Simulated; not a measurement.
**doublet SnTe−: levels of theory compared**

Wanted: a comparison of 6 runs (U-wB97X/STO-3G, UB2PLYP/STO-3G, UB3LYP/STO-3G, UBHLYP/STO-3G, UHSE06/STO-3G, UCCSDT/STO-3G) of doublet SnTe−. 

Program for the calculation: unnamed code.

48 further runs of the same task are left out: 11 that didn't finish, 37 set aside as unsound or not needed.

## Step 1: The molecule

SnTe− has 2 atoms, charge -1, and is taken as a doublet. SMILES of the parent species: `[Sn][Te]`. Geometry: a GFN2-xTB relaxation, a rough one for these elements and not checked as a minimum. That shape belongs to the parent species and isn't relaxed for this state.

Bond lengths: Sn1–Te2 2.537 Å.

## Step 2: A single-point energy at U-wB97X/STO-3G (run 1)

Contents of molecule.yaml:

```yaml
basis:
  gaussian: {orbitals: STO-3G}
crystal:
  periodic: [false, false, false]
  atoms:
    - {symbol: Sn, position_ang: [0.000000, 0.000000, 0.000000]}
    - {symbol: Te, position_ang: [0.000000, 0.000000, 2.536770]}
total_charge: -1
accuracy: high
hamiltonian: {xc: {name: wB97X}}
magnetization: {spin_polarized: true, initial_magnetization: 1}
```

On the command line:

```
dft run molecule.yaml --threads 1 --pin off --max-ram 2610MiB --events-out events.jsonl --progress --plain --runs-dir runs
```

The log of the run:

```text
Warning: RAYON_NUM_THREADS=1 ignored (pool sized by the plan → 1); use --threads N
Functional definition: wB97X
  name "wB97X"
  parameter omega = 0.3/bohr
  parameter cx = 0.157706
  parameter cx1 = 0.726479
  parameter cx2 = 1.04760
  parameter cx3 = -5.70635
  parameter cx4 = 13.2794
  parameter css1 = -4.33879
  parameter css2 = 18.2308
  parameter css3 = -31.7430
  parameter css4 = 17.2901
  parameter cos1 = 2.37031
  parameter cos2 = -11.3995
  parameter cos3 = 6.58405
  parameter cos4 = -3.78132
  exchange = spin_sum(e_x_unif_sr(omega)*poly(b97_u_x, 1 - cx, cx1, cx2, cx3, cx4)) + cx*exact_x_sr(omega)
      + exact_x_lr(omega)
  correlation = spin_sum(e_c_pw_same_spin*poly(b97_u_same, 1, css1, css2, css3, css4))
      + integral(e_c_pw_opposite_spin*poly(b97_u_opposite, 1, cos1, cos2, cos3, cos4))
827 factors; integrals over basis functions are off by at most 4.7e-9 eV
137 factors; integrals over basis functions are off by at most 1.3e-9 eV
mean field evaluation 1: about -340544.4205 eV, gradient 6.0e0 eV
mean field evaluation 2: about -340544.9274 eV, gradient 3.3e0 eV
mean field evaluation 4: about -340545.0710 eV, gradient 1.6e-1 eV
mean field evaluation 8: about -340545.0900 eV, gradient 2.2e-2 eV
mean field evaluation 16: about -340545.0900 eV, gradient 1.7e-6 eV
mean field -340545.09001454 eV, -12514.8012282819 hartree, gradient 2.5e-8 eV, S^2 0.757345; 0 other end points of the search recorded, 0 dependent functions left out
reference -340545.09001309 eV, -12514.8012282284 hartree; 52, 51 occupied and 2, 3 virtual orbitals, 827 factors
Total energy: -340545.09001309 eV, -12514.8012282284 hartree
```

Run time: 7.8 s. Hardware: 1 thread of AMD EPYC 9R45 (Zen 5), shared host; peak memory 0.61 GiB.

## Step 3: The energy at UB2PLYP/STO-3G (run 2)

Contents of job.yaml:

```yaml
crystal:
  periodic: [false, false, false]
  atoms:
    - symbol: Sn
      position_ang: [0.000000, 0.000000, 0.000000]
    - symbol: Te
      position_ang: [0.000000, 0.000000, 2.536770]
basis:
  gaussian:
    orbitals: STO-3G
total_charge: -1
correlation:
  frozen_orbitals: {Sn: 18, Te: 18}
accuracy: high
magnetization:
  spin_polarized: true
  initial_magnetization: 1
hamiltonian:
  xc: {name: B2PLYP}
```

On the command line:

```
dft run job.yaml --threads 1 --pin off --max-ram 2610MiB --events-out events.jsonl --progress --plain --runs-dir runs
```

The log of the run:

```text
Warning: RAYON_NUM_THREADS=1 ignored (pool sized by the plan → 1); use --threads N
Functional definition: B2PLYP
  name "B2PLYP"
  parameter a = 0.53
  parameter c = 0.27
  exchange = (1 - a)*b88_x + a*exact_x
  correlation = (1 - c)*lyp_c + c*(mp2_os + mp2_ss)
827 factors; integrals over basis functions are off by at most 4.7e-9 eV
mean field evaluation 1: about -340508.7482 eV, gradient 5.5e0 eV
mean field evaluation 2: about -340508.7721 eV, gradient 5.5e0 eV
mean field evaluation 4: about -340509.3022 eV, gradient 2.9e-1 eV
mean field evaluation 8: about -340509.3092 eV, gradient 6.8e-2 eV
mean field evaluation 16: about -340509.3099 eV, gradient 1.1e-5 eV
mean field -340509.30986573 eV, -12513.4863320657 hartree, gradient 1.5e-8 eV, S^2 0.757697; 0 other end points of the search recorded, 0 dependent functions left out
36 core orbitals not correlated: weight in the atoms' cores, before any rotation towards them, 1.000 or more for the frozen orbitals, at most 0.000 for the correlated occupied ones
reference -340509.30988367 eV, -12513.4863327248 hartree; 16, 15 occupied and 2, 3 virtual orbitals, 827 factors
second order -1.17954986 eV of doubles, -0.00000000 eV of singles
Total energy: -340509.62836213 eV, -12513.4980365925 hartree
```

Run time: 2.4 s. Hardware: 1 thread of AMD EPYC 9R45 (Zen 5), shared host; peak memory 0.3 GiB.

Runs 3 to 4 aren't shown in full; the table further down has their settings and results.

## Step 4: The energy at UHSE06/STO-3G (run 5)

Contents of input.yaml:

```yaml
crystal:
  periodic: [false, false, false]
  atoms:
    - symbol: Sn
      position_ang: [0.000000, 0.000000, 0.000000]
    - symbol: Te
      position_ang: [0.000000, 0.000000, 2.536770]
basis:
  gaussian:
    orbitals: STO-3G
total_charge: -1
magnetization:
  spin_polarized: true
  initial_magnetization: 1
hamiltonian:
  xc: {name: HSE06}
accuracy: high
```

On the command line:

```
dft run input.yaml --threads 1 --pin off --max-ram 2610MiB --events-out events.jsonl --progress --plain --runs-dir runs
```

The log of the run:

```text
Warning: RAYON_NUM_THREADS=1 ignored (pool sized by the plan → 1); use --threads N
Functional definition: HSE06
  name "HSE06"
  parameter a = 0.25
  parameter omega = 0.11/bohr
  exchange = pbe_x - a*pbe_x_sr(omega) + a*exact_x_sr(omega)
  correlation = pbe_c
827 factors; integrals over basis functions are off by at most 4.7e-9 eV
47 factors; integrals over basis functions are off by at most 1.1e-9 eV
mean field evaluation 1: about -340522.0324 eV, gradient 5.0e0 eV
mean field evaluation 2: about -340520.0119 eV, gradient 1.4e1 eV
mean field evaluation 4: about -340522.4706 eV, gradient 1.0e-1 eV
mean field evaluation 8: about -340522.4843 eV, gradient 5.2e-4 eV
mean field evaluation 16: about -340522.4843 eV, gradient 7.1e-9 eV
mean field -340522.48433036 eV, -12513.9704847107 hartree, gradient 7.1e-9 eV, S^2 0.755666; 1 other end points of the search recorded, 0 dependent functions left out
reference -340522.48433219 eV, -12513.9704847781 hartree; 52, 51 occupied and 2, 3 virtual orbitals, 827 factors
Total energy: -340522.48433219 eV, -12513.9704847781 hartree
```

Wall time 3.3 s (1 thread of AMD EPYC 9R45 (Zen 5), shared host); peak memory 0.31 GiB.

## Step 5: The energy at UCCSDT/STO-3G (run 6)

Contents of in.yaml:

```yaml
crystal:
  periodic: [false, false, false]
  atoms:
    - {symbol: Sn, position_ang: [0.000000, 0.000000, 0.000000]}
    - {symbol: Te, position_ang: [0.000000, 0.000000, 2.536770]}
basis:
  gaussian: {orbitals: STO-3G}
accuracy: high
magnetization: {spin_polarized: true, initial_magnetization: 1}
correlation: {method: ccsdt, frozen_orbitals: {Sn: 18, Te: 18}}
total_charge: -1
scf: {omitted_lower_state_checks: [cluster_reference, increment]}
```

On the command line:

```
dft run in.yaml --threads 1 --pin off --max-ram 2610MiB --events-out events.jsonl --progress --plain --runs-dir runs
```

The log of the run:

```text
Warning: RAYON_NUM_THREADS=1 ignored (pool sized by the plan → 1); use --threads N
[... 15 lines left out ...]
36 core orbitals not correlated: weight in the atoms' cores, before any rotation towards them, 1.000 or more for the frozen orbitals, at most 0.000 for the correlated occupied ones
[... 29 lines left out ...]
Total energy: -340424.39975599 eV, -12510.3659430868 hartree
Checks for a lower state left out: cluster_reference, increment
```

Run time: 5.1 s. Hardware: 1 thread of AMD EPYC 9R45 (Zen 5), shared host; peak memory 0.26 GiB.

## Step 6: Overview of the runs

```
run           level  frozen core orbitals    energy (Eh)   ⟨S²⟩  wall time
  1  U-wB97X/STO-3G                     –  -12514.801228  0.757      7.8 s
  2  UB2PLYP/STO-3G                    36  -12513.498037  0.758      2.4 s
  3   UB3LYP/STO-3G                     –  -12514.463934  0.754      2.8 s
  4   UBHLYP/STO-3G                     –  -12514.848741  0.755        2 s
  5   UHSE06/STO-3G                     –  -12513.970485  0.756      3.3 s
  6   UCCSDT/STO-3G                    36  -12510.365943  0.770      5.1 s
```

## Step 7: Results

| quantity | value |
| --- | --- |
| run 6: total energy | -12510.36594 Eh |
| run 6: correlation energy (36 core orbitals frozen) | -38.8 mEh |
| run 6: ⟨S²⟩ of the reference determinant | 0.770 |
| run 6: T1 diagnostic | 0.016 |

What this shows: Totals of different functionals can't be ranked against each other. In runs 1, 2, 3, 4, 5, 6 the basis is minimal, so the values are rough. In runs 1, 2, 3, 4, 5, 6 relativity is left out where basis or elements ask for it. All runs together took 23 s, the longest 7.8 s.
